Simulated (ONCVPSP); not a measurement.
# Pseudopotential generation for actinium: ONCV, PBE

Aim: build the potential from the settings below, then test how well it stands in for the atom: other configurations, scattering, ghost states and the plane-wave cutoff that it needs.

Program: ONCVPSP 4.0.1. Reference atom: PBE, scalar-relativistic, spherical and spin-unpolarised. All values are calculated.

## Step 1: The design

The settings as typed:

- element: actinium (Ac, Z = 89)
- type: optimised norm-conserving Vanderbilt (ONCV)
- frozen core: [Xe] 4f14 5d10
- valence charge: 11
- reference configuration: 6s2 6p6 6d1 7s2
- partial waves: 6s+7s: rc 3.05 bohr, ncon 3, nbas 7, qcut 5.2 1/bohr, 2 projectors; 6p: rc 2.15 bohr, ncon 4, nbas 8, qcut 4.6 1/bohr, 2 projectors, debl 2.7 Ha; 6d: rc 4.00 bohr, ncon 5, nbas 9, qcut 3.3 1/bohr, 1 projector; f scattering state at 0.35 Ha: rc 3.70 bohr, ncon 4, nbas 7, qcut 3.4 1/bohr, 3 projectors, debl 0.9 Ha
- local potential: polynomial inside 1.40 bohr (lpopt 4, dvloc0 4 Ha)
- core correction: Teter function, fcfact 2.75, rcfact 1.25

The nodes and maxima of the atom's own shells, from an earlier all-electron run, set the scale for the radii.

All-electron outer shells of the reference configuration (PBE, scalar-relativistic, ld1.x):

| shell | level (eV) | outermost node (bohr) | outermost maximum (bohr) |
| --- | --- | --- | --- |
| 5d | -80.13 | 0.45 | 0.86 |
| 6s | -40.59 | 0.84 | 1.45 |
| 6p | -20.12 | 0.95 | 1.75 |
| 7s | -3.94 | 1.90 | 3.76 |
| 6d | -2.25 | 1.17 | 2.65 |
| 7p | -1.18 | 2.40 | 5.20 |

## Step 2: Generation

Ac.dat

```
# ATOM AND REFERENCE CONFIGURATION
# atsym  z   nc   nv     iexc    psfile
  Ac 89.00   13    4        4      upf
#
#   n    l    f
    1    0    2.00
    2    0    2.00
    2    1    6.00
    3    0    2.00
    3    1    6.00
    3    2   10.00
    4    0    2.00
    4    1    6.00
    4    2   10.00
    4    3   14.00
    5    0    2.00
    5    1    6.00
    5    2   10.00
    6    0    2.00
    6    1    6.00
    6    2    1.00
    7    0    2.00
#
# PSEUDOPOTENTIAL AND OPTIMIZATION
# lmax
    3
#
#   l,   rc,      ep,       ncon, nbas, qcut
    0    3.05    0.00    3    7    5.20
    1    2.15    0.00    4    8    4.60
    2    4.00    0.00    5    9    3.30
    3    3.70    0.35    4    7    3.40
#
# LOCAL POTENTIAL
# lloc, lpopt,  rc(5),   dvloc0
    4    4    1.40    4.00
#
# VANDERBILT-KLEINMAN-BYLANDER PROJECTORs
# l, nproj, debl
    0    2    2.30
    1    2    2.70
    2    1    0.30
    3    3    0.90
#
# MODEL CORE CHARGE
# icmod, fcfact, rcfact
    3    2.75    1.25
#
# LOG DERIVATIVE ANALYSIS
# epsh1, epsh2, depsh
   -3.00    5.00    0.02
#
# OUTPUT GRID
# rlmax, drl
    6.00    0.01
#
# TEST CONFIGURATIONS
# ncnf
    4
# nvcnf
#   n    l    f
    4
    6    0    2.00
    6    1    6.00
    6    2    1.00
    7    0    1.00
#
    4
    6    0    2.00
    6    1    6.00
    6    2    1.00
    7    0    0.00
#
    4
    6    0    2.00
    6    1    6.00
    6    2    0.00
    7    0    0.00
#
    4
    6    0    2.00
    6    1    6.00
    6    2    2.00
    7    0    1.00
#
```

Started as:

```
$ oncvpsp.x < Ac.dat > Ac.out
```

Output in Ac.out (without the consistency checks and plot data):

```text
ONCVPSP  (Optimized Norm-Conservinng Vanderbilt PSeudopotential)
scalar-relativistic version 4.0.1

#   n    l    f        energy (Ha)
    1    0    2.00    -3.9367596E+03
    2    0    2.00    -7.2674669E+02
    2    1    6.00    -6.0996297E+02
    3    0    2.00    -1.8122699E+02
    3    1    6.00    -1.4853843E+02
    3    2   10.00    -1.1881101E+02
    4    0    2.00    -4.5031285E+01
    4    1    6.00    -3.4345182E+01
    4    2   10.00    -2.3124342E+01
    4    3   14.00    -1.1052745E+01
    5    0    2.00    -9.6571554E+00
    5    1    6.00    -6.4360339E+00
    5    2   10.00    -2.9446859E+00
    6    0    2.00    -1.4915869E+00
    6    1    6.00    -7.3944880E-01
    6    2    1.00    -8.2770368E-02
    7    0    2.00    -1.4497874E-01

Reference configufation results
  iterations    26
  all-electron total energy (Ha)   -2.57038766D+04

Begin loop to  construct optimized pseudo wave functions
and semi-local pseudopoentials for all angular momenta

Calculating optimized projector #   1

 for l=   0

    Fraction of norm inside rc  0.989631
    Optimizing pswf for qcut=   5.20 a_B^-1,  ecut=  13.52 Ha
    Residual kinetic energy error=  5.94D-09 Ha

    Energy error per electron        Cutoff
         Ha          eV             Ha
         0.01000     0.27211        4.82
         0.00100     0.02721        7.15
         0.00010     0.00272        8.91
         0.00001     0.00027       10.32

Calculating optimized projector #   2

 for l=   0

    Fraction of norm inside rc  0.173675
    Optimizing pswf for qcut=   5.20 a_B^-1,  ecut=  13.52 Ha
    Residual kinetic energy error=  5.90D-09 Ha

    Energy error per electron        Cutoff
         Ha          eV             Ha
         0.01000     0.27211        2.73
         0.00100     0.02721        6.64
         0.00010     0.00272        8.65
         0.00001     0.00027       10.21

   Wellstate for l =  1  n =  8
     eigenvalue =   1.9606
     asymptotic potential =   2.4606
     half-point radius =  3.8960

Calculating optimized projector #   1

 for l=   1

    Fraction of norm inside rc  0.647000
    Optimizing pswf for qcut=   4.60 a_B^-1,  ecut=  10.56 Ha
    Residual kinetic energy error=  4.55D-04 Ha

    Energy error per electron        Cutoff
         Ha          eV             Ha
         0.01000     0.27211        6.64
         0.00100     0.02721        9.59
         0.00010     0.00272       27.14
         0.00001     0.00027       44.57

Calculating optimized projector #   2

 for l=   1

    Fraction of norm inside rc  0.114116
    Optimizing pswf for qcut=   4.60 a_B^-1,  ecut=  10.56 Ha
    Residual kinetic energy error=  2.04D-03 Ha

    Energy error per electron        Cutoff
         Ha          eV             Ha
         0.01000     0.27211        8.52
         0.00100     0.02721       12.07
         0.00010     0.00272       34.66
         0.00001     0.00027       54.71

Calculating optimized projector #   1

 for l=   2

    Fraction of norm inside rc  0.684140
    Optimizing pswf for qcut=   3.30 a_B^-1,  ecut=   5.46 Ha
    Residual kinetic energy error=  6.07D-06 Ha

    Energy error per electron        Cutoff
         Ha          eV             Ha
         0.01000     0.27211        2.61
         0.00100     0.02721        3.66
         0.00010     0.00272        4.63
         0.00001     0.00027        5.63

WARNING wellstate: localized bound state found for n= 5 l= 3
WARNING this state with energy  0.00110515
WARNING will be used for the first projector

   Wellstate for l =  3  n =  7
     eigenvalue =   0.9011
     asymptotic potential =   1.4011
     half-point radius =  6.3427

   Wellstate for l =  3  n =  8
     eigenvalue =   1.8011
     asymptotic potential =   2.3011
     half-point radius =  5.9603

Calculating optimized projector #   1

 for l=   3

    Fraction of norm inside rc  0.873239
    Optimizing pswf for qcut=   3.40 a_B^-1,  ecut=   5.78 Ha
    Residual kinetic energy error=  7.88D-03 Ha

    Energy error per electron        Cutoff
         Ha          eV             Ha
         0.01000     0.27211        5.73
         0.00100     0.02721       13.33
         0.00010     0.00272       67.32

Calculating optimized projector #   2

 for l=   3

    Fraction of norm inside rc  0.394823
    Optimizing pswf for qcut=   3.40 a_B^-1,  ecut=   5.78 Ha
    Residual kinetic energy error=  9.64D-02 Ha

    Energy error per electron        Cutoff
         Ha          eV             Ha
         0.01000     0.27211       14.36
         0.00100     0.02721       18.98
         0.00010     0.00272       22.45
         0.00001     0.00027       30.92

Calculating optimized projector #   3

 for l=   3

    Fraction of norm inside rc  0.277166
    Optimizing pswf for qcut=   3.40 a_B^-1,  ecut=   5.78 Ha
    Residual kinetic energy error=  3.69D-01 Ha

    Energy error per electron        Cutoff
         Ha          eV             Ha
         0.01000     0.27211        9.72
         0.00100     0.02721       14.57
         0.00010     0.00272       24.34
         0.00001     0.00027       32.32

Construct Vanderbilt / Kleinmman-Bylander projectors

B matrix Hermiticity error, ll=   0
   1   2    1.1100E-04

  Orthonormal projector coefficients  4.5254E+00  1.0123E+00

B matrix Hermiticity error, ll=   1
   1   2   -2.9648E-04

  Orthonormal projector coefficients  5.5288E+00  1.1619E+00

B matrix Hermiticity error, ll=   3
   1   2   -7.5795E-05
   1   3    1.4127E-04
   2   3    6.6125E-05

  Orthonormal projector coefficients -1.9388E+01 -2.7771E+00 -1.4871E+00

Model core correction analysis
  based on d2Exc/dn_idn_j

d2excae - all-electron derivatives

   -2.400553D-02   -1.917615D-02   -4.798651D-03   -1.555700D-03
   -1.917606D-02   -2.098696D-02   -9.596428D-03   -3.182762D-03
   -4.798462D-03   -9.596299D-03   -1.637827D-02   -1.598798D-02
   -1.555406D-03   -3.181890D-03   -1.598486D-02   -2.197228D-02

d2excps - pseudofunction derivatives with no core correction

   -3.949684D-02   -2.329853D-02   -5.702893D-03   -3.291643D-03
   -2.329923D-02   -2.344065D-02   -1.008813D-02   -3.611774D-03
   -5.702812D-03   -1.008798D-02   -1.641627D-02   -1.611593D-02
   -3.292820D-03   -3.610900D-03   -1.611282D-02   -2.216707D-02

rms 2nd derivative error    4.246964E-03

rmatch, rhocmatch    1.4066    2.4344

Teter function model core charge with specified parameters

d2excps - pseudofunction derivatives with core correction

   -2.725318D-02   -1.965189D-02   -5.286851D-03   -2.100454D-03
   -1.965183D-02   -2.180763D-02   -9.946583D-03   -3.313622D-03
   -5.286690D-03   -9.946487D-03   -1.642368D-02   -1.607603D-02
   -2.100224D-03   -3.312718D-03   -1.607291D-02   -2.204111D-02

rms 2nd derivative error    9.029624E-04

Pseudoatom total energy  -29.866372

Diagnostic tests using Vanderbilt-Kleinman-Bylander pseudopotentials
  1 or more projectors used as specified by nproj input data

   l    rcore       rmatch      e in        delta e   norm test  slope test

   0   3.0614095   3.1543605  -1.4915869   0.0000001   1.0001210   1.0001095
   0   3.0614095   3.1543605  -0.1449787   0.0000008   1.0000197   1.0000040

   1   2.1510008   2.2163098  -0.7394488  -0.0000037   1.0000702   1.0000826
   1   2.1510008   2.2163098   1.9605512   0.0000361   1.0003449   1.0003449

   2   4.0071035   4.1287678  -0.0827704  -0.0000001   0.9999999   1.0000018

   3   3.7072921   3.8198536   0.0011051   0.0000002   0.9999484   0.9999484
   3   3.7072921   3.8198536   0.9011051   0.0000025   1.0001072   1.0001072
   3   3.7072921   3.8198536   1.8011051   0.0000106   1.0001313   1.0001313

 Testing for bound ghosts
   n   l    E NL Schr. Eq   E Basis Diag.   E Cutoff

   1   0       -1.491587       -1.491466     20.49
   2   0       -0.144978       -0.141518     20.49

   2   1       -0.739453       -0.739352     65.37

   3   2       -0.082770       -0.082563     21.46

       3                       -8.098219     28.30  WARNING - GHOST(-)

 Testing for highly-localized positive-energy ghosts
       l    <radius>/rc     E Basis Diag.   E Cutoff

       0        0.847113        2.090463     20.49  WARNING - GHOST(+)

       1        0.891194        5.786420     65.37  WARNING - GHOST(+)

Test configuration 0

   n   l     f        eae           eps        diff
   1   0  2.0000-3936.75964276
   2   0  2.0000 -726.74668647
   2   1  6.0000 -609.96296862
   3   0  2.0000 -181.22699204
   3   1  6.0000 -148.53842503
   3   2 10.0000 -118.81100840
   4   0  2.0000  -45.03128508
   4   1  6.0000  -34.34518221
   4   2 10.0000  -23.12434158
   4   3 14.0000  -11.05274549
   5   0  2.0000   -9.65715540
   5   1  6.0000   -6.43603385
   5   2 10.0000   -2.94468589
   6   0  2.0000   -1.49158693   -1.49158680    1.25D-07
   6   1  6.0000   -0.73944880   -0.73945251   -3.71D-06
   6   2  1.0000   -0.08277037   -0.08277043   -6.42D-08
   7   0  2.0000   -0.14497874   -0.14497792    8.21D-07

    Total energies and differences
      AE_ref= -2.57038766D+04  AE_tst= -2.57038766D+04  dif=  0.00D+00
      PS_ref= -2.98663715D+01  PS_tst= -2.98663715D+01  dif=  8.88D-14
      PSP excitation error= -8.88D-14

Test configuration 1

   n   l     f        eae           eps        diff
   1   0  2.0000-3936.97444227
   2   0  2.0000 -726.96091656
   2   1  6.0000 -610.17719622
   3   0  2.0000 -181.44124361
   3   1  6.0000 -148.75267554
   3   2 10.0000 -119.02522792
   4   0  2.0000  -45.24551349
   4   1  6.0000  -34.55939204
   4   2 10.0000  -23.33852785
   4   3 14.0000  -11.26693063
   5   0  2.0000   -9.87109469
   5   1  6.0000   -6.64983989
   5   2 10.0000   -3.15813610
   6   0  2.0000   -1.70407783   -1.70506498   -9.87D-04
   6   1  6.0000   -0.95085297   -0.95085345   -4.76D-07
   6   2  1.0000   -0.27369279   -0.27351007    1.83D-04
   7   0  1.0000   -0.31870128   -0.31879418   -9.29D-05

    Total energies and differences
      AE_ref= -2.57038766D+04  AE_tst= -2.57036466D+04  dif=  2.30D-01
      PS_ref= -2.98663715D+01  PS_tst= -2.96362321D+01  dif=  2.30D-01
      PSP excitation error= -1.05D-04

Test configuration 2

   n   l     f        eae           eps        diff
   1   0  2.0000-3937.22573634
   2   0  2.0000 -727.21147405
   2   1  6.0000 -610.42774363
   3   0  2.0000 -181.69177052
   3   1  6.0000 -149.00319744
   3   2 10.0000 -119.27572272
   4   0  2.0000  -45.49592035
   4   1  6.0000  -34.80975974
   4   2 10.0000  -23.58885545
   4   3 14.0000  -11.51725124
   5   0  2.0000  -10.12084807
   5   1  6.0000   -6.89931924
   5   2 10.0000   -3.40697541
   6   0  2.0000   -1.95050922   -1.95300427   -2.50D-03
   6   1  6.0000   -1.19388860   -1.19390739   -1.88D-05
   6   2  1.0000   -0.49092224   -0.49044142    4.81D-04

    Total energies and differences
      AE_ref= -2.57038766D+04  AE_tst= -2.57032332D+04  dif=  6.43D-01
      PS_ref= -2.98663715D+01  PS_tst= -2.92225178D+01  dif=  6.44D-01
      PSP excitation error= -3.96D-04

Test configuration 3

psatom: WARNING lschvkbb convergence error n,l,iter=   3   2   4
ea(ii),et,emin,emax -8.947450E-02 -9.842195E-02 -9.842195E-02 -9.842195E-02
run_config: WARNING for fully non-local PS atom, stg. 1
 WARNING no output for configuration 4

Test configuration 4

   n   l     f        eae           eps        diff
   1   0  2.0000-3936.73076921
   2   0  2.0000 -726.71617107
   2   1  6.0000 -609.93247855
   3   0  2.0000 -181.19667910
   3   1  6.0000 -148.50812167
   3   2 10.0000 -118.78057672
   4   0  2.0000  -45.00117294
   4   1  6.0000  -34.31506666
   4   2 10.0000  -23.09419061
   4   3 14.0000  -11.02260776
   5   0  2.0000   -9.62712304
   5   1  6.0000   -6.40597809
   5   2 10.0000   -2.91426439
   6   0  2.0000   -1.46144716   -1.46399374   -2.55D-03
   6   1  6.0000   -0.71284401   -0.71327148   -4.27D-04
   6   2  2.0000   -0.06768698   -0.06757506    1.12D-04
   7   0  1.0000   -0.13379404   -0.13405151   -2.57D-04

    Total energies and differences
      AE_ref= -2.57038766D+04  AE_tst= -2.57038125D+04  dif=  6.41D-02
      PS_ref= -2.98663715D+01  PS_tst= -2.98019163D+01  dif=  6.45D-02
      PSP excitation error= -3.23D-04
```

Wall time 4.5 s (1 thread of Intel Xeon 6975P-C, shared host).

The projector energies used in the f channel were 0.001, 0.901, 1.801 Ha; the program set a typed value aside.

All-electron and pseudo partial waves u(r) = r·R(r), from the program's wave files:

```
r (bohr)    6s AE   6s PS
   0.200   0.1780  0.1399
   0.400  -0.0958  0.2866
   0.600  -0.5232  0.4401
   0.800  -0.1044  0.5905
   1.000   0.4576  0.7204
   1.200   0.8170  0.8107
   1.400   0.9506  0.8476
   1.600   0.9308  0.8283
   1.800   0.8294  0.7610
   2.000   0.6968  0.6617
   2.200   0.5627  0.5488
   2.400   0.4421  0.4380
   2.600   0.3404  0.3397
   2.800   0.2583  0.2583
   3.000   0.1939  0.1939
   3.200   0.1443  0.1443
   3.400   0.1067  0.1067
   3.600   0.0785  0.0785
   3.800   0.0576  0.0575
   4.000   0.0420  0.0420
   4.200   0.0306  0.0306
   4.400   0.0222  0.0222
   4.600   0.0161  0.0161
   4.800   0.0116  0.0116
   5.000   0.0084  0.0084
   5.200   0.0061  0.0061
```

Densities times 4π (e/bohr³); a dash where the program caps the true core:

| r (bohr) | pseudo valence | true core | model core |
| --- | --- | --- | --- |
| 0.200 | 1.119 | – | 6.426 |
| 0.600 | 1.526 | – | 4.613 |
| 1.000 | 2.195 | – | 2.324 |
| 1.400 | 2.372 | 2.526 | 0.7771 |
| 1.800 | 1.711 | 0.2819 | 0.152 |
| 2.200 | 0.8509 | 0.03136 | 0.01224 |
| 2.600 | 0.389 | 0.003531 | 1.718e-05 |
| 3.000 | 0.195 | 0.0004043 | 0.0001303 |
| 3.400 | 0.1124 | 4.717e-05 | 5.13e-06 |
| 3.800 | 0.07194 | 5.61e-06 | 6.213e-06 |
| 4.200 | 0.04823 | 7.141e-07 | 1.156e-06 |
| 4.600 | 0.03265 | 1e-07 | 5e-07 |
| 5.000 | 0.02194 | 0 | 2.995e-07 |

## Step 3: The configuration tests of the same run

1 test gave no usable energy difference (6s2 6p6 6d0 7s0).

Excitation and ionisation energies from 6s2 6p6 6d1 7s2, with the error of the potential.

| valence configuration | charge | ΔE all-electron (eV) | error AE − PS (meV) |
| --- | --- | --- | --- |
| 6s2 6p6 6d1 7s1 | +1 | 6.260 | -2.9 |
| 6s2 6p6 6d1 7s0 | +2 | 17.509 | -11 |
| 6s2 6p6 6d2 7s1 | 0 | 1.745 | -8.8 |

## Step 4: Scattering by logarithmic derivatives

Taken from the files of the generation run. The phase is arctan(r·R′/R) of the radial function R, unwrapped, with energies in Ha. A pole is an energy at which the radial function vanishes at the test radius. The pseudo phase is shifted by a multiple of π to meet the all-electron one at the reference energy. Levels narrower than the energy grid can be missing from the poles. The last column is the largest difference on the grid between −0.5 and +0.5 Ha.

| channel | radius (bohr) | reference (Ha) | poles AE | poles PS | window around the reference with phases within 0.05 rad (Ha) | largest difference near zero (rad) |
| --- | --- | --- | --- | --- | --- | --- |
| s | 3.10 | -0.14 | -1.45, 1.33 | -1.45, 1.27, 2.14 | below 1.7 | 0.001 |
| p | 2.18 | -0.74 | 0.43 | 0.43 | below 3.1 | 0.000 |
| d | 4.06 | -0.08 | -2.94, 0.10, 1.59, 3.95 | 0.10, 1.34, 2.63 | -2.9 to 0.4 | 0.011 |
| f | 3.75 | 0.00 | 0.05, 1.28, 3.36 | 0.05, 1.28, 3.21 | below 3.7 | 0.003 |

Phases (rad) along the scan:

```
E (Ha)     d AE     d PS    s AE     s PS
 -2.98    1.457   -1.685   1.397    1.397
 -2.54   -1.696   -1.696   1.373    1.373
 -2.10   -1.711   -1.711   1.329    1.329
 -1.66   -1.732   -1.732   1.115    1.115
 -1.22   -1.768   -1.768  -1.782   -1.782
 -0.78   -1.841   -1.841  -1.953   -1.953
 -0.34   -2.191   -2.192  -2.409   -2.409
  0.10   -4.713   -4.714  -3.993   -3.993
  0.54   -5.479   -5.625  -4.499   -4.500
  0.98   -7.621   -7.684  -4.645   -4.650
  1.42   -7.814   -7.885  -4.727   -4.743
  1.86   -7.913   -9.096  -4.801   -5.080
  2.30   -8.102  -10.916  -4.910   -7.921
  2.74  -10.507  -11.015  -5.271   -8.086
  3.18  -10.884  -11.123  -7.195   -8.921
  3.62  -10.961  -12.378  -7.635  -10.640
  4.06  -11.007  -13.984  -7.743  -10.847
  4.50  -11.056  -14.082  -7.795  -10.920
  4.94  -11.165  -14.127  -7.830  -10.963
```

## Step 5: Plane-wave cutoff and ghosts

Read off the output, the cutoffs (Ha) at which the residual kinetic energy of the hardest occupied pseudo-wave falls to 1 and 0.1 mHa per electron: 9.6 Ha and 27 Ha.

The program's own ghost test: GHOST(-) flagged for f at -220.4 eV; GHOST(+) flagged for s at 56.9 eV, p at 157.5 eV.

Cutoff (Ha) at which the first wave of each channel reaches a given error (Ha per electron):

| error | s | p | d | f |
| --- | --- | --- | --- | --- |
| 1.0e-02 | 4.8 | 6.6 | 2.6 | 5.7 |
| 3.2e-03 | 6.2 | 8.3 | 3.2 | 8.9 |
| 1.0e-03 | 7.2 | 9.6 | 3.7 | 13.3 |
| 3.2e-04 | 8.2 | 12.2 | 4.1 | 15.5 |
| 1.0e-04 | 8.9 | 27.1 | 4.6 | 67.3 |

## Step 6: Results

```
                                                quantity                                           value
  cutoffs for 1 and 0.1 mHa per electron, occupied waves                                9.6 Ha and 27 Ha
                                            bound ghosts                                 f at -220.36 eV
                                          GHOST(+) flags                         s at 57 eV, p at 157 eV
                            largest test error (AE − PS)  -11 meV, for 6s2 6p6 6d1 7s0 (1 test unsolved)
largest phase difference near zero energy, channels read                                       0.011 rad
 rms error of d²Exc/dn², without and with the model core                               4.25 and 0.90 mHa
                 projector energies reset by the program                       f: 0.001, 0.901, 1.801 Ha
```

**Reading.** It has a bound ghost (f), a state that the atom doesn't have, and that rules the file out. By total energies transferability is good where solved: the largest error is 11 meV on 17.5 eV, for 6s2 6p6 6d1 7s0. Atomic tests can pass in spite of a ghost, since they solve only for the levels asked. Of the tests 1 gave no usable energy difference, which is a warning in itself. It counts as soft on the atom at that tolerance, with 9.6 Ha needed at the looser tolerance. The tighter tolerance needs 27 Ha, and converged work needs a cutoff nearer that. At the looser tolerance the 6p wave is the slowest; 6s needs 7 Ha. That counts occupied waves only; other projectors can need more. The program also flags highly localised states, GHOST(+) (s, p). These are tests on the free atom; a crystal test is still owed.
